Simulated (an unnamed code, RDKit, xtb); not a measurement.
**C6H6F2S: ranking a sample of isomers**

Which of a sample of isomers of C6H6F2S is the most stable in the gas at 298.15 K, and what are its properties? The sample is small against all isomers, and the most stable one of this formula need not be in it.

Plan: many cheap relaxations first (GFN2-xTB), then density-functional screening, relaxation at B3LYP-D3(BJ)/def2-SVP, vibrations (at GFN2-xTB) and a final energy. The numbers are computed, not measured.

## (1) Drawing up candidates

Isomers were taken from a list of plausible structures; this is a sample, not all of them. That gives 14 candidates.

```csv
label,SMILES,spin
c147,C=C(C=C=S)CC(F)F,singlet
c348,C=C(C(C)=C=S)C(F)F,singlet
c396,C#CC1(SC(F)F)CC1,singlet
c403,C#CC(F)(F)SC(=C)C,singlet
c433,CC#C[C@@H]1SCC1(F)F,singlet
c462,FC1(F)[C@@H]2C=CSC[C@@H]21,singlet
c544,C=CCC(=C=S)C(F)F,singlet
c561,F[C@@H]1[C@@]2(S)C[C@@H]3[C@H]2[C@@]31F,singlet
c623,C#C[C@@H]1C[C@H](F)[C@@H](F)S1,singlet
c644,CCc1sc(F)cc1F,singlet
c778,C#C/C=C(\C)SC(F)F,singlet
c787,CC(=S)C(F)(F)C1C=C1,singlet
c853,FC1(F)[C@@H]2CC(=S)[C@H]1C2,singlet
c862,C#C/C(F)=C(/C)SCF,singlet
```

Candidates are built by distance geometry, with a force field where one applies, in up to four conformers (letters a to d).

## (2) First filter: tight binding

All 34 starts are relaxed the same way. One of them, c462a (taken from a list of plausible isomers, embedded by distance geometry and MMFF94), in full:

File start.xyz:

```xyz
15
c462a
C     -1.556253    -0.038266    -0.570207
C     -0.392835     0.716058    -0.116777
C      0.127220     1.879949    -0.846723
C      1.041451     1.808011    -1.856366
C      0.355345    -0.743791    -2.139456
C     -0.199370    -0.690325    -0.737858
F     -2.405697    -0.651872     0.324952
F     -2.336845     0.348632    -1.607958
S      1.768534     0.368293    -2.338487
H     -0.193596     0.751728     0.956092
H     -0.334328     2.857080    -0.568926
H      1.413610     2.749278    -2.287946
H     -0.396151    -0.541582    -2.917339
H      0.677670    -1.811420    -2.322559
H      0.078047    -1.457431    -0.109161
```

Started as:

```sh
$ xtb start.xyz --gfn 2 --opt
```

Standard output, cut to the lines that bear on the results:

```text
* xtb version 6.7.1
[...]
          :  # basis functions                  48          :
[...]
          :  # electrons                        50          :
[...]
          :  Hamiltonian                  GFN2-xTB          :
[...]
          :  net charge                          0          :
          :  unpaired electrons                  0          :
[...]
   *** convergence criteria satisfied after 11 iterations ***
[...]
   *** GEOMETRY OPTIMIZATION CONVERGED AFTER 7 ITERATIONS ***
[...]
   *** convergence criteria satisfied after 3 iterations ***
[...]
         ::                     SUMMARY                     ::
         :::::::::::::::::::::::::::::::::::::::::::::::::::::
         :: total energy             -28.572684234941 Eh    ::
         :: gradient norm              0.000535534796 Eh/a0 ::
         :: HOMO-LUMO gap              3.508199707800 eV    ::
         ::.................................................::
         :: SCC energy               -28.849167883074 Eh    ::
         :: -> isotropic ES            0.027807651240 Eh    ::
         :: -> anisotropic ES          0.000438028368 Eh    ::
         :: -> anisotropic XC          0.000733176607 Eh    ::
         :: -> dispersion             -0.012619573308 Eh    ::
         :: repulsion energy           0.276483648133 Eh    ::
         :: add. restraining           0.000000000000 Eh    ::
         :: total charge               0.000000000000 e     ::
         :::::::::::::::::::::::::::::::::::::::::::::::::::::
[...]
        25        2.0000           -0.3740222             -10.1777 (HOMO)
        26                         -0.2450983              -6.6695 (LUMO)
[...]
     #   Z          covCN         q      C6AA      α(0)
     1   6          3.524     0.333    16.671     6.013
     2   6          3.863    -0.033    21.128     6.537
     3   6          2.932    -0.048    29.196     8.861
     4   6          2.886     0.003    27.951     8.668
     5   6          3.796    -0.010    20.754     6.487
     6   6          3.884    -0.041    21.261     6.556
     7   9          0.786    -0.223    11.475     4.001
     8   9          0.786    -0.217    11.416     3.991
     9  16          2.017    -0.132   146.616    20.380
    10   1          0.925     0.067     2.123     2.278
    11   1          0.926     0.052     2.294     2.369
    12   1          0.926     0.058     2.218     2.329
    13   1          0.925     0.067     2.121     2.277
    14   1          0.925     0.064     2.148     2.292
[...]
     #   Z sym  total        # sym  WBO       # sym  WBO       # sym  WBO
 ---------------------------------------------------------------------------
     1   6      3.807 --     8      0.946     7      0.940     6      0.928
                             2      0.925
     2   6      3.938 --     3      1.029    10      0.953     1      0.925
                             6      0.921
     3   6      3.984 --     4      1.848     2      1.029    11      0.954
                             9      0.114
     4   6      3.969 --     3      1.848     9      1.084    12      0.962
     5   6      3.981 --     6      1.020    14      0.973     9      0.973
                            13      0.971
     6   6      3.935 --     5      1.020    15      0.968     1      0.928
                             2      0.921
     7   9      1.060 --     1      0.940
     8   9      1.067 --     1      0.946
[...]
molecular dipole:
                 x           y           z       tot (Debye)
 q only:        0.699       0.076       0.096
   full:        0.410       0.062       0.307       1.312
molecular quadrupole (traceless):
[...]
          | TOTAL ENERGY              -28.572684234941 Eh   |
          | GRADIENT NORM               0.000535534796 Eh/α |
          | HOMO-LUMO GAP               3.508199707800 eV   |
           -------------------------------------------------
[...]
```

## (3) The minima found

34 of the 34 relaxations converged; 1 ended on a minimum already found. 33 distinct structures remain, the lowest 22 here:

```csv
label,start,SMILES after,spin,energy (kcal/mol)
c644a,drawn,CCc1sc(F)cc1F,singlet,0.0
c853a,drawn,FC1(F)[C@@H]2CC(=S)[C@H]1C2,singlet,8.6
c462a,drawn,FC1(F)[C@@H]2C=CSC[C@@H]21,singlet,16.7
c462b,drawn,FC1(F)[C@@H]2C=CSC[C@@H]21,singlet,16.8
c623a,drawn,C#C[C@@H]1C[C@H](F)[C@@H](F)S1,singlet,31.8
c433b,drawn,CC#C[C@@H]1SCC1(F)F,singlet,32.1
c623b,drawn,C#C[C@@H]1C[C@H](F)[C@@H](F)S1,singlet,32.4
c147a,drawn,C=C(C=C=S)CC(F)F,singlet,33.4
c147c,drawn,C=C(C=C=S)CC(F)F,singlet,33.8
c348b,drawn,C=C(C(C)=C=S)C(F)F,singlet,34.3
c147d,drawn,C=C(C=C=S)CC(F)F,singlet,34.6
c348a,drawn,C=C(C(C)=C=S)C(F)F,singlet,34.8
c147b,drawn,C=C(C=C=S)CC(F)F,singlet,35.5
c561a,drawn,F[C@@H]1[C@@]2(S)C[C@@H]3[C@H]2[C@@]31F,singlet,36.4
c544b,drawn,C=CCC(=C=S)C(F)F,singlet,42.2
c544a,drawn,C=CCC(=C=S)C(F)F,singlet,42.8
c544c,drawn,C=CCC(=C=S)C(F)F,singlet,43.4
c778a,drawn,C#C/C=C(\C)SC(F)F,singlet,52.8
c778c,drawn,C#C/C=C(\C)SC(F)F,singlet,54.0
c778b,drawn,C#C/C=C(\C)SC(F)F,singlet,54.5
c396b,drawn,C#CC1(SC(F)F)CC1,singlet,54.8
c862a,drawn,C#C/C(F)=C(/C)SCF,singlet,55.2
```

## (4) Second filter: single points

A choice of the minima (the low ones first, few conformers of a pattern, up to a cap) and the lowest that fell apart get a single point at r2SCAN-D4/def2-SVP on the tight-binding geometry, and one at HF/STO-3G for comparison. The lowest singlets are also tried as triplets at the same geometry (label ending in t). The first, c644a:

File input.yaml:

```yaml
crystal:
  periodic: [false, false, false]
  atoms:
    - {symbol: C, position_ang: [1.691710, -0.300762, 1.933811]}
    - {symbol: C, position_ang: [1.234787, -1.216580, 0.797420]}
    - {symbol: C, position_ang: [0.133322, -0.598850, 0.006265]}
    - {symbol: C, position_ang: [-1.983750, 0.389425, -0.789478]}
    - {symbol: C, position_ang: [-1.039290, 0.423248, -1.757937]}
    - {symbol: C, position_ang: [0.164641, -0.145987, -1.275920]}
    - {symbol: F, position_ang: [-3.233689, 0.837382, -0.884068]}
    - {symbol: F, position_ang: [1.259178, -0.236792, -2.048234]}
    - {symbol: S, position_ang: [-1.439357, -0.319618, 0.691611]}
    - {symbol: H, position_ang: [0.865806, -0.100257, 2.612158]}
    - {symbol: H, position_ang: [2.053069, 0.644670, 1.537049]}
    - {symbol: H, position_ang: [2.495376, -0.772757, 2.492752]}
    - {symbol: H, position_ang: [2.069267, -1.414538, 0.121709]}
    - {symbol: H, position_ang: [0.896312, -2.167896, 1.214905]}
    - {symbol: H, position_ang: [-1.172812, 0.820650, -2.745606]}
basis:
  gaussian:
    orbitals: def2-SVP
hamiltonian:
  xc: r2scan
  dispersion: d4
scf:
  lower_state_search: "off"
```

Started as:

```sh
$ dft run input.yaml --threads 4 --pin off --max-ram 7830MiB --events-out events.jsonl --progress --plain --runs-dir runs
```

Standard output, cut to the lines that bear on the results:

```text
Warning: RAYON_NUM_THREADS=4 ignored (pool sized by the plan → 4); use --threads N
Functional definition: r2SCAN
  name "r2SCAN"
[...]
1797 factors; their error is unknown
[...]
mean field -22569.19429862 eV, -829.4025925250 hartree, gradient 2.5e-6 eV, S^2 0.000000; 0 other end points of the search recorded, 0 dependent functions left out
reference -22569.19430817 eV, -829.4025928757 hartree; 38, 38 occupied and 122, 122 virtual orbitals, 1797 factors
Total energy: -22569.30762415 eV, -829.4067571612 hartree
Checks for a lower state left out: stability, starts, cluster_reference, orbital_swaps, neighbouring_geometries, increment
```

Run time: 2.4 s. Hardware: 4 threads of Arm Neoverse V2, shared host; peak memory 0.23 GiB.

Relative energies in kcal/mol, each column from its lowest structure that stays in one piece:

```csv
label,SMILES,spin,GFN2-xTB,HF/STO-3G,r2SCAN-D4/def2-SVP
c644a,CCc1sc(F)cc1F,singlet,0.0,0.0,0.0
c853a,FC1(F)[C@@H]2CC(=S)[C@H]1C2,singlet,8.6,17.1,11.7
c462b,FC1(F)[C@@H]2C=CSC[C@@H]21,singlet,16.8,19.9,16.2
c462a,FC1(F)[C@@H]2C=CSC[C@@H]21,singlet,16.7,20.9,16.4
c853at,FC1(F)[C@@H]2CC(=S)[C@H]1C2,triplet,–,–,59.6
c644at,CCc1sc(F)cc1F,triplet,–,–,82.1
c462bt,FC1(F)[C@@H]2C=CSC[C@@H]21,triplet,–,–,97.6
```

## (5) Third filter: density-functional geometries

3 candidates are relaxed at B3LYP-D3(BJ)/def2-SVP (chosen among the lowest in one piece). The first, c644a:

input.yaml: that of step 4 with these lines changed.

```diff
@@ -21,6 +21,9 @@
     orbitals: def2-SVP
+total_charge: 0
 hamiltonian:
-  xc: r2scan
-  dispersion: d4
+  xc: {name: B3LYP}
+  dispersion: d3bj
 scf:
-  lower_state_search: "off"
+  lower_state_search: off
+relax:
+  f_tol: 0.006
```

Started as:

```sh
$ dft run input.yaml --threads 4 --pin off --max-ram 7830MiB --events-out events.jsonl --progress --plain --runs-dir runs
```

Standard output, cut to the lines that bear on the results:

```text
Warning: RAYON_NUM_THREADS=4 ignored (pool sized by the plan → 4); use --threads N
[...]
Functional definition: B3LYP
  name "B3LYP"
[...]
1789 factors; integrals over basis functions are off by at most 2.7e-4 eV
[...]
mean field -22576.24725140 eV, -829.6617837588 hartree, gradient 5.9e-6 eV, S^2 0.000000; 0 other end points of the search recorded, 0 dependent functions left out
[...]
reference -22576.24749539 eV, -829.6617927255 hartree; 38, 38 occupied and 122, 122 virtual orbitals, 1789 factors
relax step   1: F+E_penalty+E_count = -22576.98416348 eV  Δ(F+E_penalty+E_count) = +0.000e0 eV  max|allowed force component| = 6.858e-1 eV/Å  Δτ_max = 0.0000 Å  (17 SCF iters, accepted)
[...]
relax step   5: F+E_penalty+E_count = -22577.03382471 eV  Δ(F+E_penalty+E_count) = -1.106e-4 eV  max|allowed force component| = 1.601e-2 eV/Å  Δτ_max = 0.0036 Å  (15 SCF iters, accepted)
[...]
Atom 6 at    -3.263102     0.830883    -0.921557 Å, force     0.003116    -0.001420     0.000161 eV/Å
Atom 7 at     1.254956    -0.226289    -2.041676 Å, force     0.001297     0.000400    -0.000609 eV/Å
Atom 8 at    -1.481164    -0.313648     0.679261 Å, force    -0.003732     0.002690    -0.002585 eV/Å
Atom 9 at     0.918387    -0.097949     2.677232 Å, force     0.000097     0.000075     0.000409 eV/Å
Atom 10 at     2.092614     0.652428     1.573679 Å, force    -0.000369    -0.000944    -0.000292 eV/Å
Atom 11 at     2.546121    -0.800050     2.506933 Å, force    -0.000662     0.000371    -0.000131 eV/Å
Atom 12 at     2.051303    -1.412881     0.114275 Å, force    -0.000373    -0.000123    -0.001122 eV/Å
Atom 13 at     0.907172    -2.179486     1.216682 Å, force    -0.000782    -0.000571     0.000339 eV/Å
Atom 14 at    -1.187961     0.823858    -2.790806 Å, force    -0.001526     0.000733     0.000909 eV/Å
Dipole moment:     0.121776    -0.074315     0.158549 e Å
Checks for a lower state left out: stability, starts, cluster_reference, orbital_swaps, neighbouring_geometries, increment
```

It took 17 s on 4 threads of Arm Neoverse V2, shared host; peak memory 0.46 GiB.

Energy change by step (eV): 0.0000, -0.0444, -0.0491, -0.0496, -0.0497, -0.0497.

After the run. Bond lengths: C1–C2 1.534 Å, C2–C3 1.498 Å, C4–C5 1.363 Å, C3–C6 1.368 Å, C5–C6 1.431 Å, C4–F7 1.326 Å, C6–F8 1.339 Å, C3–S9 1.757 Å, C4–S9 1.742 Å, C1–H10 1.102 Å, C1–H11 1.101 Å, C1–H12 1.101 Å, C2–H13 1.101 Å, C2–H14 1.104 Å, C5–H15 1.089 Å. Some angles: C1–C2–C3 114.0°, C2–C3–C6 128.3°, C2–C3–S9 122.3°, C6–C3–S9 109.4°, C4–C5–C6 109.7°, C5–C4–F7 127.0°, C5–C4–S9 113.8°, F7–C4–S9 119.2°, C3–C6–C5 116.2°, C3–C6–F8 122.6°.

## (6) After refinement

```csv
label,spin,r2SCAN-D4/def2-SVP (kcal/mol),"B3LYP-D3(BJ)/def2-SVP, relaxed (kcal/mol)",time
c644a,singlet,0.0,0.0,17 s
c853a,singlet,11.7,14.8,21 s
c462b,singlet,16.2,17.1,26 s
```

c644a: Bond lengths: C1–C2 1.534 Å, C2–C3 1.498 Å, C4–C5 1.363 Å, C3–C6 1.368 Å, C5–C6 1.431 Å, C4–F7 1.326 Å, C6–F8 1.339 Å, C3–S9 1.757 Å, C4–S9 1.742 Å, C1–H10 1.102 Å, C1–H11 1.101 Å, C1–H12 1.101 Å, C2–H13 1.101 Å, C2–H14 1.104 Å, C5–H15 1.089 Å. Some angles: C1–C2–C3 114.0°, C2–C3–C6 128.3°, C2–C3–S9 122.3°, C6–C3–S9 109.4°, C4–C5–C6 109.7°, C5–C4–F7 127.0°, C5–C4–S9 113.8°, F7–C4–S9 119.2°, C3–C6–C5 116.2°, C3–C6–F8 122.6°.

c853a: Bond lengths: C1–C2 1.538 Å, C2–C3 1.540 Å, C3–C4 1.533 Å, C1–C5 1.554 Å, C4–C5 1.507 Å, C2–C6 1.558 Å, C5–C6 1.575 Å, C1–F7 1.352 Å, C1–F8 1.355 Å, C4–S9 1.618 Å, C2–H10 1.097 Å, C3–H11 1.101 Å, C3–H12 1.100 Å, C5–H13 1.094 Å, C6–H14 1.098 Å, C6–H15 1.096 Å. Some angles: C1–C2–C3 100.8°, C1–C2–C6 85.0°, C3–C2–C6 101.3°, C2–C1–C5 84.9°, C2–C1–F7 118.5°, C2–C1–F8 114.2°, C5–C1–F7 117.9°, C5–C1–F8 113.6°, F7–C1–F8 106.8°, C2–C3–C4 98.9°.

c462b: Bond lengths: C1–C2 1.504 Å, C2–C3 1.480 Å, C3–C4 1.344 Å, C1–C6 1.480 Å, C2–C6 1.550 Å, C5–C6 1.513 Å, C1–F7 1.339 Å, C1–F8 1.348 Å, C4–S9 1.756 Å, C5–S9 1.837 Å, C2–H10 1.094 Å, C3–H11 1.093 Å, C4–H12 1.093 Å, C5–H13 1.100 Å, C5–H14 1.101 Å, C6–H15 1.096 Å. Some angles: C1–C2–C3 120.8°, C1–C2–C6 58.0°, C3–C2–C6 119.5°, C2–C1–C6 62.6°, C2–C1–F7 120.3°, C2–C1–F8 118.2°, C6–C1–F7 121.3°, C6–C1–F8 118.0°, F7–C1–F8 109.7°, C2–C3–C4 124.8°.

## (7) Are they minima? Harmonic frequencies

The lowest few in one piece go on as finalists. In this search the thermal terms come from GFN2-xTB at its own nearest minimum. The first, c644a:

File start.xyz:

```xyz
15
c644a
C      1.725502    -0.311535     1.958430
C      1.226842    -1.202716     0.813502
C      0.117823    -0.597388     0.008732
C     -2.015409     0.394233    -0.820324
C     -1.054785     0.425908    -1.786433
C      0.156271    -0.144032    -1.281493
F     -3.263102     0.830883    -0.921557
F      1.254956    -0.226289    -2.041676
S     -1.481164    -0.313648     0.679261
H      0.918387    -0.097949     2.677232
H      2.092614     0.652428     1.573679
H      2.546121    -0.800050     2.506933
H      2.051303    -1.412881     0.114275
H      0.907172    -2.179486     1.216682
H     -1.187961     0.823858    -2.790806
```

Started as:

```sh
$ xtb start.xyz --gfn 2 --ohess tight
```

Standard output, cut to the lines that bear on the results:

```text
* xtb version 6.7.1
[...]
          :  # basis functions                  48          :
[...]
          :  # electrons                        50          :
[...]
          :  Hamiltonian                  GFN2-xTB          :
[...]
          :  net charge                          0          :
          :  unpaired electrons                  0          :
[...]
   *** convergence criteria satisfied after 12 iterations ***
[...]
   *** GEOMETRY OPTIMIZATION CONVERGED AFTER 7 ITERATIONS ***
[...]
   *** convergence criteria satisfied after 3 iterations ***
[...]
         ::                     SUMMARY                     ::
         :::::::::::::::::::::::::::::::::::::::::::::::::::::
         :: total energy             -28.599222404106 Eh    ::
         :: gradient norm              0.000184256089 Eh/a0 ::
         :: HOMO-LUMO gap              3.714607147167 eV    ::
         ::.................................................::
         :: SCC energy               -28.894110697641 Eh    ::
         :: -> isotropic ES            0.021501509499 Eh    ::
         :: -> anisotropic ES          0.000933609285 Eh    ::
         :: -> anisotropic XC          0.000217091894 Eh    ::
         :: -> dispersion             -0.012179212891 Eh    ::
         :: repulsion energy           0.294888293534 Eh    ::
         :: add. restraining           0.000000000000 Eh    ::
         :: total charge               0.000000000000 e     ::
         :::::::::::::::::::::::::::::::::::::::::::::::::::::
[...]
        25        2.0000           -0.4034102             -10.9773 (HOMO)
        26                         -0.2669009              -7.2627 (LUMO)
[...]
molecular dipole:
                 x           y           z       tot (Debye)
 q only:        0.404      -0.300       0.691
   full:        0.425      -0.239       0.438       1.665
molecular quadrupole (traceless):
[...]
          | TOTAL ENERGY              -28.599222404107 Eh   |
          | TOTAL ENTHALPY            -28.484350806739 Eh   |
          | TOTAL FREE ENERGY         -28.528719937512 Eh   |
          | GRADIENT NORM               0.000184222611 Eh/α |
[...]
```

## (8) Thermal terms of the finalists

As xtb prints them, at 298.15 K, with its own treatment of low modes:

```csv
label,SMILES,spin,lowest mode (cm⁻¹),zero-point (kcal/mol),G − E (kcal/mol)
c644a,CCc1sc(F)cc1F,singlet,32,65.8,44.2
c853a,FC1(F)[C@@H]2CC(=S)[C@H]1C2,singlet,86,67.1,46.8
c462b,FC1(F)[C@@H]2C=CSC[C@@H]21,singlet,96,65.9,45.2
```

## (9) The final energy

Each finalist gets a single point at CCSD(T)/def2-SVP + MP2/def2-TZVPP - MP2/def2-SVP.

c644a, CCSD(T)/def2-SVP:

File input.yaml:

```yaml
basis:
  gaussian:
    orbitals: def2-SVP
crystal:
  periodic: [false, false, false]
  atoms:
    - symbol: C
      position_ang: [1.725502, -0.311535, 1.958430]
    - symbol: C
      position_ang: [1.226842, -1.202716, 0.813502]
    - symbol: C
      position_ang: [0.117823, -0.597388, 0.008732]
    - symbol: C
      position_ang: [-2.015409, 0.394233, -0.820324]
    - symbol: C
      position_ang: [-1.054785, 0.425908, -1.786433]
    - symbol: C
      position_ang: [0.156271, -0.144032, -1.281493]
    - symbol: F
      position_ang: [-3.263102, 0.830883, -0.921557]
    - symbol: F
      position_ang: [1.254956, -0.226289, -2.041676]
    - symbol: S
      position_ang: [-1.481164, -0.313648, 0.679261]
    - symbol: H
      position_ang: [0.918387, -0.097949, 2.677232]
    - symbol: H
      position_ang: [2.092614, 0.652428, 1.573679]
    - symbol: H
      position_ang: [2.546121, -0.800050, 2.506933]
    - symbol: H
      position_ang: [2.051303, -1.412881, 0.114275]
    - symbol: H
      position_ang: [0.907172, -2.179486, 1.216682]
    - symbol: H
      position_ang: [-1.187961, 0.823858, -2.790806]
correlation:
  method: ccsd_t
  frozen_orbitals: {C: 1, F: 1, H: 0, S: 5}
```

Started as:

```sh
$ dft run input.yaml --threads 4 --pin off --max-ram 7830MiB --events-out events.jsonl --progress --plain --runs-dir runs
```

Standard output, cut to the lines that bear on the results:

```text
Warning: RAYON_NUM_THREADS=4 ignored (pool sized by the plan → 4); use --threads N
Functional definition: HF
  name "HF"
[...]
1608 factors; integrals over basis functions are off by at most 1.3e-3 eV
[...]
mean field -22493.12679812 eV, -826.6071634418 hartree, gradient 9.4e-6 eV, S^2 0.000000; 0 other end points of the search recorded, 0 dependent functions left out; unrestricted orbitals would lower it
13 core orbitals not correlated: weight in the atoms' cores, before any rotation towards them, 1.000 or more for the frozen orbitals, at most 0.000 for the correlated occupied ones
reference -22493.12679812 eV, -826.6071634418 hartree; 25, 25 occupied and 122, 122 virtual orbitals, 1608 factors
second order -35.32888934 eV of doubles, -0.00000000 eV of singles
cycle   1  -35.66669423 eV  change   -3.4e-1 eV  update   1.4e-1
[...]
cycle   9  -36.77993922 eV  change   -2.6e-5 eV  update   6.2e-5
perturbative correction -1.29275003 eV, -0.0475076873 hartree
Total energy: -22531.19948737 eV, -828.0063089652 hartree
```

It took 67 s on 4 threads of Arm Neoverse V2, shared host; peak memory 1.8 GiB.

(Part 1 of 2 ends here.)
